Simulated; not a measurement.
# CH4AlFSi, SMILES F[CH]1[AlH][SiH2]1: energies of removing a hydrogen

With the DFT code, driven from Python.

The script reads `ch4alfsi.xyz`:
```text
8

F    -0.33190    1.10670   -1.62420
C    -0.73980    0.41080   -0.52450
Al    0.29570    0.84550    1.05030
Si    0.39250   -1.10190   -0.32680
H    -1.82470    0.24840   -0.41430
H     0.80540    1.78000    2.27760
H     1.65060   -1.15160   -0.99500
H    -0.15570   -2.19490    0.50110
```

Run as a notebook:

**Cell 1**
```python
from dataclasses import dataclass

import dft
```

**Cell 2**
```python
@dataclass
class Settings:
    basis_set: str = "cc-pVTZ"
    functional: str = "R2SCAN0"
```

**Cell 3**
```python
settings = Settings()


def single_point(molecule, charge=0, unpaired=0):
    calc = molecule.calculation().basis(gaussian=settings.basis_set).functional(settings.functional)
    if charge:
        calc = calc.charge(charge)
    if unpaired:
        calc = calc.spin("collinear", total=unpaired)
    report = calc.run(threads=1, backend="cpu").report
    if report["published_state_doubts"]:
        print("  doubts:", report["published_state_doubts"])
    return report["free_energy_ev"]

def without(molecule, index):
    rest = dft.Crystal.molecule()
    for i, site in enumerate(molecule.cartesian_sites):
        if i != index:
            rest = rest.atom(site.symbol, site.position_ang)
    return rest
```

**Cell 4**
```python
mol = dft.Crystal.molecule_from_extxyz("ch4alfsi.xyz")
```

**Cell 5**
```python
whole = single_point(mol, 0)
hydrogen = single_point(dft.Crystal.molecule().atom("H", (0, 0, 0)), 0, 1)
print(f"E(molecule) = {whole:.5f} eV, E(H) = {hydrogen:.5f} eV")
for index in [4, 5, 7]:
    radical = single_point(without(mol, index), 0, 1)
    print(f"H{index}: homolysis {23.060548 * (radical + hydrogen - whole):.1f} kcal/mol")
    anion = single_point(without(mol, index), -1)
    print(f"H{index}: loss of a proton {23.060548 * (anion - whole):.1f} kcal/mol")
```
Output:
```text
E(molecule) = -18288.35491 eV, E(H) = -13.60218 eV
H4: homolysis 88.9 kcal/mol
H4: loss of a proton 387.5 kcal/mol
H5: homolysis 67.6 kcal/mol
H5: loss of a proton 351.6 kcal/mol
H7: homolysis 74.1 kcal/mol
H7: loss of a proton 359.5 kcal/mol
```

Reading the output:
- Total energies depend on the basis set; only differences at equal settings carry meaning.
- The geometry is a force-field or estimated start, not a minimum of this method, and the basis set is short of its limit. All parts are taken at fixed geometry, without zero-point energy.
- The expectation value of S² is noticeably off S(S+1) in at least one run, so that state is spin-contaminated.
- Anions want diffuse functions, which this basis lacks.
- Hardware and time: 2.3 min on 1 thread of Arm Neoverse V2, on a shared host, peak memory 0.72 GiB.
